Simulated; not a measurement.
# Sc3Al: what a guessed cell relaxes into, part 3 of 4

Aim: relax a trial structure of Sc3Al and see where it ends, then test the end with a random kick.

DFT PBE, scalar-relativistic, plane waves, PAW. The steps go on from the part before.

**6. Reference for the kick test**

input.yaml reads:

```yaml
crystal:
  lattice:
    - [3.235155633, 0.0, 0.0]
    - [0.0, 6.470311266, 0.0]
    - [0.0, 0.0, 8.4839839322]
  atoms:
    - { symbol: Sc, position: [0.5, 0.25, 0.7230492437] }
    - { symbol: Sc, position: [0.5, 0.75, 0.7230492437] }
    - { symbol: Sc, position: [0.5, 0.25, 0.2769507563] }
    - { symbol: Sc, position: [0.5, 0.75, 0.2769507563] }
    - { symbol: Sc, position: [1.0, 0.5, 1.0] }
    - { symbol: Sc, position: [0.0, 0.0, 0.0] }
    - { symbol: Al, position: [0.0, 0.0, 0.5] }
    - { symbol: Al, position: [0.0, 0.5, 0.5] }
basis:
  ecutwfc: 420
kpoints:
  mp_grid: { grid: [6, 4, 4] }
hamiltonian:
  xc: pbe
scf:
  occupations: { method: gaussian, width: 0.2 }
  lower_state_search: "off"
output:
  forces: true
  stress: true
  eigenvalues: true
```

Run with:

```bash
$ dft run input.yaml --threads 1 --pin off --max-ram 2560MiB --backend cpu --events-out ev --progress --plain --runs-dir out
```

Log, shortened:

```text
[...]
SCF converged after 7 iterations
Free energy (F): -13891.733529 eV
[...]
E sigma→0 (E₀):  -13891.641183 eV
Entropy (-TS):   -0.184692 eV (-23.087 meV/atom)
Fermi energy:    9.169015 eV
[...]
--- Forces (eV/Å), atoms counted from 1 ---
  atom   1  Sc    -0.00000000    -0.00000000    -0.00075876
  atom   2  Sc    -0.00000000    -0.00000000    -0.00075876
  atom   3  Sc     0.00000000     0.00000000     0.00075876
[...]
  atom   5  Sc     0.00000000     0.00000000    -0.00000000
  atom   6  Sc     0.00000000     0.00000000     0.00000000
  atom   7  Al     0.00000000     0.00000000     0.00000000
  atom   8  Al     0.00000000     0.00000000     0.00000000
[...]
--- Stress (GPa, compression-positive) ---
       -0.160984      -0.000000       0.000000
        0.000000       0.192701       0.000000
        0.000000       0.000000       0.156316
  P = ⅓ Tr σ = 0.0627 GPa (0.627 kbar)
--- Band table (eV; the first three rows and the last of 36) ---
[...]
```

It took 16 s on 1 thread of Intel Xeon Platinum 8259CL at 2.50GHz (Skylake/Cascade Lake), shared host; peak memory 0.58 GiB.

The cell holds 8 atoms, 2 times the relaxed one.

[end of part 3 of 4]
